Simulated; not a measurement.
Predict the output of the script below (unnamed code's Python interface).

`bde_c3h7alse.py`
```python
import logging
import sys

import dft as az

logging.basicConfig(stream=sys.stdout, format="[%(levelname)s] %(message)s")
logger = logging.getLogger("run")
logger.setLevel(logging.INFO)

BASIS = "6-31G*"
FUNCTIONAL = "r2scan"


def total_energy(molecule, charge=0, unpaired=0):
    calc = molecule.calculation().basis(gaussian=BASIS).functional(FUNCTIONAL)
    if charge:
        calc = calc.charge(charge)
    if unpaired:
        calc = calc.spin("collinear", total=unpaired)
    return calc.run(threads=1).report["free_energy_ev"]

def without(molecule, index):
    rest = az.Crystal.molecule()
    for i, site in enumerate(molecule.cartesian_sites):
        if i != index:
            rest = rest.atom(site.symbol, site.position_ang)
    return rest

mol = (
    az.Crystal.molecule()
    .atom("C", (-0.5507, 0.6508, 1.4615))
    .atom("C", (-0.4215, -0.2976, 0.5699))
    .atom("C", (0.6869, -1.257, 0.7173))
    .atom("Se", (-1.5652, -0.4848, -0.9086))
    .atom("Al", (-0.2589, 0.8771, -2.3303))
    .atom("H", (0.0754, 0.8397, 2.2895))
    .atom("H", (-1.3983, 1.392, 1.3368))
    .atom("H", (0.7443, -1.9931, -0.092))
    .atom("H", (0.6372, -1.7702, 1.746))
    .atom("H", (1.6875, -0.7101, 0.717))
    .atom("H", (0.8996, 0.2238, -3.1533))
    .atom("H", (-0.4593, 2.4741, -2.3196))
)

whole = total_energy(mol, 0)
hydrogen = total_energy(az.Crystal.molecule().atom("H", (0, 0, 0)), 0, 1)
logger.info(f"E(molecule) = {whole:.5f} eV, E(H) = {hydrogen:.5f} eV")
for index in [6, 9, 11]:
    radical = total_energy(without(mol, index), 0, 1)
    logger.info(f"H{index}: homolysis {23.060548 * (radical + hydrogen - whole):.1f} kcal/mol")
    anion = total_energy(without(mol, index), -1)
    logger.info(f"H{index}: loss of a proton {23.060548 * (anion - whole):.1f} kcal/mol")
```

Output of `python bde_c3h7alse.py`:
```text
[INFO] E(molecule) = -75159.27745 eV, E(H) = -13.55744 eV
[INFO] H6: homolysis 112.6 kcal/mol
[INFO] H6: loss of a proton 413.8 kcal/mol
[INFO] H9: homolysis 100.3 kcal/mol
[INFO] H9: loss of a proton 397.1 kcal/mol
[INFO] H11: homolysis 80.6 kcal/mol
[INFO] H11: loss of a proton 378.0 kcal/mol
```

What to keep in mind:
- Total energies depend on the basis set; only differences at equal settings carry meaning.
- The geometry is a force-field or estimated start, not a minimum of this method, and the basis set is short of its limit. All parts are taken at fixed geometry, without zero-point energy.
- The spin-orbit lowering of heavy atoms is left out.
- Anions want diffuse functions, which this basis lacks.
- It ran for 2 min on 1 thread of Arm Neoverse V1, with other jobs on the host, peak memory 0.31 GiB.

(Lines on the test bed's own set-up are left out of the output.)
